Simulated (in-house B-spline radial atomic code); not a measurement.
**Os: excited configurations**

How much energy does it take to promote electrons of Os to other shells? Each configuration is solved by itself and compared with the reference.

Program: in-house B-spline radial atomic code version 1. Level of theory: Dirac-Hartree-Fock, average of configuration, Fermi nucleus, basis-set limit. These are calculated values, not measurements, unless marked.

### 1 The system

```
element       : osmium (Z = 76)
charge        : 0
electrons     : 76
configuration : [Xe] 4f14 5d6 6s2
Hamiltonian   : Dirac-Coulomb
nucleus       : Fermi, rms radius 5.413 fm
```

Outer shells as boxes (Hund's rule):

[Xe] 4f14 5d6 6s2
```
[Xe] core
4f [↑↓][↑↓][↑↓][↑↓][↑↓][↑↓][↑↓]
5d [↑↓][↑ ][↑ ][↑ ][↑ ]
6s [↑↓]
```

The boxes draw the filling by Hund's rule, which heavy ions in jj coupling don't follow; these runs average over all states of the configuration.

Input settings:

```ini
Z = 76
electrons = 76.0
configuration = [Xe] 4f14 5d6 6s2
hamiltonian = dirac
method = hf
spin_polarised = False
nucleus = fermi
rms_radius = 5.4126
mass_number = 192
atomic_mass = 191.961478765
speed_of_light = 137.035999084
```

From the earlier run of the reference: total energy -17271.040487 hartree. Levels, eight at most:

```csv
orbital,occupation,energy (eV),<r> (bohr)
5s1/2,2,-108.39,1.020
4f5/2,6,-73.002,0.5467
5p1/2,2,-71.707,1.114
4f7/2,8,-70.014,0.5544
5p3/2,4,-58.885,1.211
5d3/2,2.4,-12.149,1.726
5d5/2,3.6,-11.098,1.798
6s1/2,2,-7.867,3.173
```

### 2 [Kr] 4d9 4f14 5s2 5p6 5d6 6s2 8s1

The settings differ from step 1 so:

```diff
@@ -2,3 +2,3 @@
 electrons = 76.0
-configuration = [Xe] 4f14 5d6 6s2
+configuration = [Kr] 4d9 4f14 5s2 5p6 5d6 6s2 8s1
 hamiltonian = dirac
```

Results of the run (chosen fields of its result record, rounded):

```text
{
  "status": "converged",
  "iterations": 10,
  "energy [hartree]": {"total": -17260.1581204, "kinetic": 19578.8261257, "nuclear": -43194.8599581, "coulomb": 6685.65546252, "exact_exchange": -329.779750549},
  "breit [hartree]": {"gaunt": 21.11671, "retardation": -2.237418, "frequency_dependence": -0.3826062},
  "qed [hartree]": {"self_energy": 15.53109, "uehling": -3.004807, "wichmann_kroll": 0.1241561},
  "recoil [hartree]": 0.03024391,
  "total_with_corrections [hartree]": -17228.9807471,
  "orbitals [hartree, bohr; first row names the columns]": [
    ["name", "occ", "eps", "<r>"],
    ["1s1/2", 2.0, -2733.4523, 0.017735],
    ["2s1/2", 2.0, -482.07488, 0.07421],
    ["2p1/2", 2.0, -460.594, 0.061377],
    ["2p3/2", 4.0, -404.20912, 0.069526],
    ["3s1/2", 2.0, -115.25844, 0.19291],
    ["3p1/2", 2.0, -105.70253, 0.18332],
    ["3p3/2", 4.0, -93.218631, 0.19824],
    ["3d3/2", 4.0, -77.435257, 0.17366],
    ["3d5/2", 6.0, -74.757066, 0.17826],
    ["4s1/2", 2.0, -26.195614, 0.43074],
    ["4p1/2", 2.0, -22.119808, 0.43516],
    ["4p3/2", 4.0, -19.137142, 0.46654],
    ["4d3/2", 3.6, -12.543697, 0.47872],
    ["4d5/2", 5.4, -11.981304, 0.48948],
    ["4f5/2", 6.0, -3.4422758, 0.53434],
    ["4f7/2", 8.0, -3.3298214, 0.54129],
    ["5s1/2", 2.0, -4.5206793, 1.0022],
    ["5p1/2", 2.0, -3.1383098, 1.0884],
    ["5p3/2", 4.0, -2.6386559, 1.1783],
    ["5d3/2", 2.4, -0.82974714, 1.5735],
    ["5d5/2", 3.6, -0.78226903, 1.6267],
    ["6s1/2", 2.0, -0.53598679, 2.774],
    ["8s1/2", 1.0, -0.043623367, 17.425]
  ],
  "sum_r [bohr^k]": {"-1": 568.3887, "1": 60.89555, "2": 395.7267},
  "energy_minus_base [hartree]": 10.8823666,
  "energy_minus_base_with_corrections [hartree]": 10.8736283
}
```

Run time: 4.1 s. Hardware: 1 thread, shared host.

energy_minus_base is the energy less that of the reference run.

Radial density 4πr²n(r) and radial functions P(r) = rR(r):

```csv
r (bohr),4πr²n,4d5/2,5d5/2,8s1/2
0.00280,37.48,0.0003,0.0001,0.0069
0.00474,67.07,0.0011,0.0003,0.0088
0.00802,98.47,0.0049,0.0015,0.0096
0.0136,107.9,0.0204,0.0060,0.0068
0.0229,96.12,0.0757,0.0223,-0.0019
0.0388,121.5,0.2442,0.0719,-0.0132
0.0657,133.1,0.6061,0.1773,-0.0104
0.111,111.8,0.9342,0.2662,0.0148
0.188,113.9,0.3504,0.0724,0.0118
0.318,71.59,-1.1864,-0.3585,-0.0303
0.538,57.95,-1.4438,-0.1580,0.0130
0.910,20.08,-0.4470,0.6380,0.0421
1.54,8.058,-0.0313,0.8260,-0.0577
2.60,1.887,0.0002,0.3905,-0.0697
4.40,0.2126,0.0001,0.0688,0.1028
7.45,0.02751,0.0000,0.0026,0.1604
12.6,0.03198,0.0000,0.0000,-0.1788
21.3,0.05669,0.0000,0.0000,-0.2381
36.1,0.0006995,0.0000,0.0000,-0.0264
61.0,1.458e-08,0.0000,0.0000,-0.0001
```

On the record's full grid the radial density has clear maxima near r = 0.014, 0.051, 0.14, 0.41, 16 bohr.

### 3 [Kr] 4d10 4f14 5s2 5p5 5d6 6s2 10g1

The settings differ from step 2 so:

```diff
@@ -2,3 +2,3 @@
 electrons = 76.0
-configuration = [Kr] 4d9 4f14 5s2 5p6 5d6 6s2 8s1
+configuration = [Kr] 4d10 4f14 5s2 5p5 5d6 6s2 10g1
 hamiltonian = dirac
```

From the record:

```text
{
  "status": "converged",
  "warnings": ["10g7/2 reaches the box edge", "10g9/2 reaches the box edge"],
  "iterations": 10,
  "energy [hartree]": {"total": -17268.8566863, "kinetic": 19586.6859073, "nuclear": -43231.7325792, "coulomb": 6707.79843191, "exact_exchange": -331.60844626},
  "breit [hartree]": {"gaunt": 21.1238, "retardation": -2.238433, "frequency_dependence": -0.3821101},
  "qed [hartree]": {"self_energy": 15.52841, "uehling": -3.004426, "wichmann_kroll": 0.1241398},
  "recoil [hartree]": 0.03022275,
  "total_with_corrections [hartree]": -17237.6750787,
  "orbitals [hartree, bohr; first row names the columns]": [
    ["name", "occ", "eps", "<r>"],
    ["1s1/2", 2.0, -2732.9424, 0.017734],
    ["2s1/2", 2.0, -481.55838, 0.074214],
    ["2p1/2", 2.0, -460.07284, 0.061381],
    ["2p3/2", 4.0, -403.69169, 0.069532],
    ["3s1/2", 2.0, -114.83425, 0.19296],
    ["3p1/2", 2.0, -105.27082, 0.18338],
    ["3p3/2", 4.0, -92.794784, 0.19831],
    ["3d3/2", 4.0, -77.004593, 0.17353],
    ["3d5/2", 6.0, -74.328677, 0.17813],
    ["4s1/2", 2.0, -25.914626, 0.43186],
    ["4p1/2", 2.0, -21.861417, 0.43682],
    ["4p3/2", 4.0, -18.898371, 0.46862],
    ["4d3/2", 4.0, -12.254909, 0.48213],
    ["4d5/2", 6.0, -11.697322, 0.49323],
    ["4f5/2", 6.0, -3.2097704, 0.54483],
    ["4f7/2", 8.0, -3.1003398, 0.55242],
    ["5s1/2", 2.0, -4.419872, 1.0125],
    ["5p1/2", 1.6667, -3.1117081, 1.1025],
    ["5p3/2", 3.3333, -2.6352108, 1.1937],
    ["5d3/2", 2.4, -0.85341172, 1.6136],
    ["5d5/2", 3.6, -0.80862184, 1.6675],
    ["6s1/2", 2.0, -0.59412671, 2.7872],
    ["10g7/2", 0.44444, -0.0049962957, 138.97],
    ["10g9/2", 0.55556, -0.0049962953, 138.97]
  ],
  "sum_r [bohr^k]": {"-1": 568.8739, "1": 182.3393, "2": 21777.82},
  "energy_minus_base [hartree]": 2.18380066,
  "energy_minus_base_with_corrections [hartree]": 2.17929659
}
```

Run time: 10 s. Hardware: 1 thread, shared host.

### 4 [Kr] 4d9 4f14 5s2 5p6 5d6 6s2 10p1

The settings differ from step 3 so:

```diff
@@ -2,3 +2,3 @@
 electrons = 76.0
-configuration = [Kr] 4d10 4f14 5s2 5p5 5d6 6s2 10g1
+configuration = [Kr] 4d9 4f14 5s2 5p6 5d6 6s2 10p1
 hamiltonian = dirac
```

From the record:

```text
{
  "status": "converged",
  "iterations": 10,
  "energy [hartree]": {"total": -17260.1287079, "kinetic": 19578.7924234, "nuclear": -43191.4389718, "coulomb": 6682.29618824, "exact_exchange": -329.778347754},
  "breit [hartree]": {"gaunt": 21.1167, "retardation": -2.237418, "frequency_dependence": -0.3826071},
  "qed [hartree]": {"self_energy": 15.53107, "uehling": -3.004802, "wichmann_kroll": 0.124156},
  "recoil [hartree]": 0.03024384,
  "total_with_corrections [hartree]": -17228.951364,
  "orbitals [hartree, bohr; first row names the columns]": [
    ["name", "occ", "eps", "<r>"],
    ["1s1/2", 2.0, -2733.4971, 0.017735],
    ["2s1/2", 2.0, -482.11971, 0.07421],
    ["2p1/2", 2.0, -460.63885, 0.061377],
    ["2p3/2", 4.0, -404.25396, 0.069526],
    ["3s1/2", 2.0, -115.30325, 0.19291],
    ["3p1/2", 2.0, -105.74736, 0.18332],
    ["3p3/2", 4.0, -93.263463, 0.19824],
    ["3d3/2", 4.0, -77.480093, 0.17366],
    ["3d5/2", 6.0, -74.801902, 0.17826],
    ["4s1/2", 2.0, -26.240399, 0.43075],
    ["4p1/2", 2.0, -22.164631, 0.43516],
    ["4p3/2", 4.0, -19.181964, 0.46654],
    ["4d3/2", 3.6, -12.588523, 0.47872],
    ["4d5/2", 5.4, -12.026131, 0.48948],
    ["4f5/2", 6.0, -3.4870953, 0.53434],
    ["4f7/2", 8.0, -3.374641, 0.54129],
    ["5s1/2", 2.0, -4.5653714, 1.0022],
    ["5p1/2", 2.0, -3.1830866, 1.0883],
    ["5p3/2", 4.0, -2.6834166, 1.1782],
    ["5d3/2", 2.4, -0.87439018, 1.5732],
    ["5d5/2", 3.6, -0.82688971, 1.6263],
    ["6s1/2", 2.0, -0.57960153, 2.7738],
    ["10p1/2", 0.33333, -0.014441673, 51.145],
    ["10p3/2", 0.66667, -0.014092203, 52.43]
  ],
  "sum_r [bohr^k]": {"-1": 568.3437, "1": 95.46857, "2": 3078.375},
  "energy_minus_base [hartree]": 10.911779,
  "energy_minus_base_with_corrections [hartree]": 10.9030113
}
```

Wall time 8.9 s (1 thread, shared host).

### 5 [Xe] 4f14 5d6 6s1 7s1

The settings differ from step 4 so:

```diff
@@ -2,3 +2,3 @@
 electrons = 76.0
-configuration = [Kr] 4d9 4f14 5s2 5p6 5d6 6s2 10p1
+configuration = [Xe] 4f14 5d6 6s1 7s1
 hamiltonian = dirac
```

From the record:

```text
{
  "status": "converged",
  "iterations": 11,
  "energy [hartree]": {"total": -17270.8512732, "kinetic": 19588.8990415, "nuclear": -43261.929356, "coulomb": 6734.56628939, "exact_exchange": -332.387248098},
  "breit [hartree]": {"gaunt": 21.12938, "retardation": -2.239338, "frequency_dependence": -0.3823941},
  "qed [hartree]": {"self_energy": 15.52752, "uehling": -3.004174, "wichmann_kroll": 0.1241302},
  "recoil [hartree]": 0.03021956,
  "total_with_corrections [hartree]": -17239.6659284,
  "orbitals [hartree, bohr; first row names the columns]": [
    ["name", "occ", "eps", "<r>"],
    ["1s1/2", 2.0, -2732.5443, 0.017734],
    ["2s1/2", 2.0, -481.17741, 0.074215],
    ["2p1/2", 2.0, -459.69096, 0.061382],
    ["2p3/2", 4.0, -403.3113, 0.069532],
    ["3s1/2", 2.0, -114.4635, 0.19296],
    ["3p1/2", 2.0, -104.90219, 0.18338],
    ["3p3/2", 4.0, -92.426123, 0.19831],
    ["3d3/2", 4.0, -76.632968, 0.17354],
    ["3d5/2", 6.0, -73.957094, 0.17813],
    ["4s1/2", 2.0, -25.546105, 0.43187],
    ["4p1/2", 2.0, -21.496775, 0.4365],
    ["4p3/2", 4.0, -18.533061, 0.46822],
    ["4d3/2", 4.0, -11.885548, 0.48239],
    ["4d5/2", 6.0, -11.327512, 0.49348],
    ["5s1/2", 2.0, -4.1425819, 1.0218],
    ["5p1/2", 2.0, -2.7982499, 1.1141],
    ["5p3/2", 4.0, -2.3277347, 1.2091],
    ["4f5/2", 6.0, -2.8436715, 0.54674],
    ["4f7/2", 8.0, -2.7338953, 0.55446],
    ["5d3/2", 2.4, -0.60826987, 1.6909],
    ["5d5/2", 3.6, -0.56892615, 1.7542],
    ["6s1/2", 1.0, -0.43868981, 2.876],
    ["7s1/2", 1.0, -0.093778455, 9.004]
  ],
  "sum_r [bohr^k]": {"-1": 569.2712, "1": 51.47148, "2": 142.6714},
  "energy_minus_base [hartree]": 0.18921369,
  "energy_minus_base_with_corrections [hartree]": 0.188446982
}
```

It took 1.9 s on 1 thread, shared host.

### 6 [Xe] 4f14 5d5 6s2 10d1

The settings differ from step 5 so:

```diff
@@ -2,3 +2,3 @@
 electrons = 76.0
-configuration = [Xe] 4f14 5d6 6s1 7s1
+configuration = [Xe] 4f14 5d5 6s2 10d1
 hamiltonian = dirac
```

From the record:

```text
{
  "status": "converged",
  "iterations": 10,
  "energy [hartree]": {"total": -17270.6965009, "kinetic": 19589.0158937, "nuclear": -43244.6473837, "coulomb": 6717.21872381, "exact_exchange": -332.283734618},
  "breit [hartree]": {"gaunt": 21.13024, "retardation": -2.239405, "frequency_dependence": -0.3824038},
  "qed [hartree]": {"self_energy": 15.52883, "uehling": -3.00441, "wichmann_kroll": 0.1241397},
  "recoil [hartree]": 0.03022127,
  "total_with_corrections [hartree]": -17239.5092893,
  "orbitals [hartree, bohr; first row names the columns]": [
    ["name", "occ", "eps", "<r>"],
    ["1s1/2", 2.0, -2732.7793, 0.017734],
    ["2s1/2", 2.0, -481.41773, 0.074215],
    ["2p1/2", 2.0, -459.93005, 0.061382],
    ["2p3/2", 4.0, -403.55075, 0.069532],
    ["3s1/2", 2.0, -114.70289, 0.19296],
    ["3p1/2", 2.0, -105.14074, 0.18337],
    ["3p3/2", 4.0, -92.664525, 0.19831],
    ["3d3/2", 4.0, -76.870967, 0.17354],
    ["3d5/2", 6.0, -74.195147, 0.17813],
    ["4s1/2", 2.0, -25.785801, 0.43185],
    ["4p1/2", 2.0, -21.734457, 0.43651],
    ["4p3/2", 4.0, -18.771189, 0.46824],
    ["4d3/2", 4.0, -12.122047, 0.48245],
    ["4d5/2", 6.0, -11.564311, 0.49355],
    ["5s1/2", 2.0, -4.3763768, 1.0166],
    ["5p1/2", 2.0, -3.0155133, 1.1081],
    ["5p3/2", 4.0, -2.5403508, 1.2016],
    ["4f5/2", 6.0, -3.0807583, 0.54622],
    ["4f7/2", 8.0, -2.9711336, 0.55392],
    ["5d3/2", 2.0, -0.81448458, 1.6374],
    ["5d5/2", 3.0, -0.77358712, 1.6923],
    ["6s1/2", 2.0, -0.57311004, 2.8246],
    ["10d3/2", 0.4, -0.010097801, 71.356],
    ["10d5/2", 0.6, -0.010064735, 71.613]
  ],
  "sum_r [bohr^k]": {"-1": 569.0438, "1": 114.6697, "2": 5797.14},
  "energy_minus_base [hartree]": 0.343986082,
  "energy_minus_base_with_corrections [hartree]": 0.345085995
}
```

Run time: 8.7 s. Hardware: 1 thread, shared host.

### 7 Run with [Kr] 4d9 4f14 5s2 5p6 5d6 6s2 9g1

The settings differ from step 6 so:

```diff
@@ -2,3 +2,3 @@
 electrons = 76.0
-configuration = [Xe] 4f14 5d5 6s2 10d1
+configuration = [Kr] 4d9 4f14 5s2 5p6 5d6 6s2 9g1
 hamiltonian = dirac
```

From the record:

```text
{
  "status": "converged",
  "warnings": ["9g7/2 reaches the box edge", "9g9/2 reaches the box edge"],
  "iterations": 10,
  "energy [hartree]": {"total": -17260.1206724, "kinetic": 19578.7842163, "nuclear": -43190.3947214, "coulomb": 6681.26776551, "exact_exchange": -329.777932799},
  "breit [hartree]": {"gaunt": 21.1167, "retardation": -2.237417, "frequency_dependence": -0.3826068},
  "qed [hartree]": {"self_energy": 15.53107, "uehling": -3.004803, "wichmann_kroll": 0.124156},
  "recoil [hartree]": 0.03024382,
  "total_with_corrections [hartree]": -17228.9433315,
  "orbitals [hartree, bohr; first row names the columns]": [
    ["name", "occ", "eps", "<r>"],
    ["1s1/2", 2.0, -2733.5109, 0.017735],
    ["2s1/2", 2.0, -482.13344, 0.07421],
    ["2p1/2", 2.0, -460.65258, 0.061377],
    ["2p3/2", 4.0, -404.26769, 0.069526],
    ["3s1/2", 2.0, -115.31697, 0.19291],
    ["3p1/2", 2.0, -105.76108, 0.18332],
    ["3p3/2", 4.0, -93.277182, 0.19824],
    ["3d3/2", 4.0, -77.493814, 0.17366],
    ["3d5/2", 6.0, -74.815623, 0.17826],
    ["4s1/2", 2.0, -26.254118, 0.43075],
    ["4p1/2", 2.0, -22.178346, 0.43516],
    ["4p3/2", 4.0, -19.195679, 0.46654],
    ["4d3/2", 3.6, -12.602241, 0.47872],
    ["4d5/2", 5.4, -12.039849, 0.48948],
    ["4f5/2", 6.0, -3.5008119, 0.53434],
    ["4f7/2", 8.0, -3.3883576, 0.54129],
    ["5s1/2", 2.0, -4.5790736, 1.0022],
    ["5p1/2", 2.0, -3.1967861, 1.0883],
    ["5p3/2", 4.0, -2.6971165, 1.1782],
    ["5d3/2", 2.4, -0.88807736, 1.573],
    ["5d5/2", 3.6, -0.84057475, 1.6262],
    ["6s1/2", 2.0, -0.59300377, 2.7731],
    ["9g7/2", 0.44444, -0.0061729255, 111.49],
    ["9g9/2", 0.55556, -0.0061729247, 111.49]
  ],
  "sum_r [bohr^k]": {"-1": 568.33, "1": 154.9549, "2": 14066.93},
  "energy_minus_base [hartree]": 10.9198145,
  "energy_minus_base_with_corrections [hartree]": 10.9110439
}
```

Run time: 10 s. Hardware: 1 thread, shared host.

### 8 All configurations in order

| net move | configuration | energy above the reference (eV) | with Breit, QED, recoil (eV) | largest <r> (bohr) |
| --- | --- | --- | --- | --- |
| 6s → 7s | [Xe] 4f14 5d6 6s1 7s1 | 5.149 | 5.128 | 9.00 |
| 5d → 10d | [Xe] 4f14 5d5 6s2 10d1 | 9.360 | 9.390 | 71.6 |
| 5p → 10g | [Kr] 4d10 4f14 5s2 5p5 5d6 6s2 10g1 | 59.424 | 59.302 | 139 |
| 4d → 8s | [Kr] 4d9 4f14 5s2 5p6 5d6 6s2 8s1 | 296.12 | 295.89 | 17.4 |
| 4d → 10p | [Kr] 4d9 4f14 5s2 5p6 5d6 6s2 10p1 | 296.92 | 296.69 | 52.4 |
| 4d → 9g | [Kr] 4d9 4f14 5s2 5p6 5d6 6s2 9g1 | 297.14 | 296.90 | 111 |

Quantum defects of the promoted electron, δ = n − ζ/√(−2ε) with ζ = 1 and ε its orbital energy in hartree:

| promotion | δ |
| --- | --- |
| 6s → 7s | 4.691 |
| 5d → 10d | 2.956 |
| 4d → 8s | 4.614 |
| 4d → 10p | 4.068 |

What this shows: The lowest of them is 6s → 7s at 5.149 eV and the highest 4d → 9g at 297.14 eV. 5 of them lie more than 2 % above the ionisation threshold that Koopmans' theorem gives (7.867 eV), where such states can decay by emitting an electron. Of those tabulated, the defect is largest for 7s (4.69) and least for 10d (2.96): low angular momentum penetrates the core, high angular momentum stays outside it. Two partly filled shells share a symmetry and can mix in the average, which may lower the energy, for: 6s → 7s; 5d → 10d; 4d → 8s; 4d → 10p; 4d → 9g. These are averages over configurations, without correlation, not spectroscopic levels.
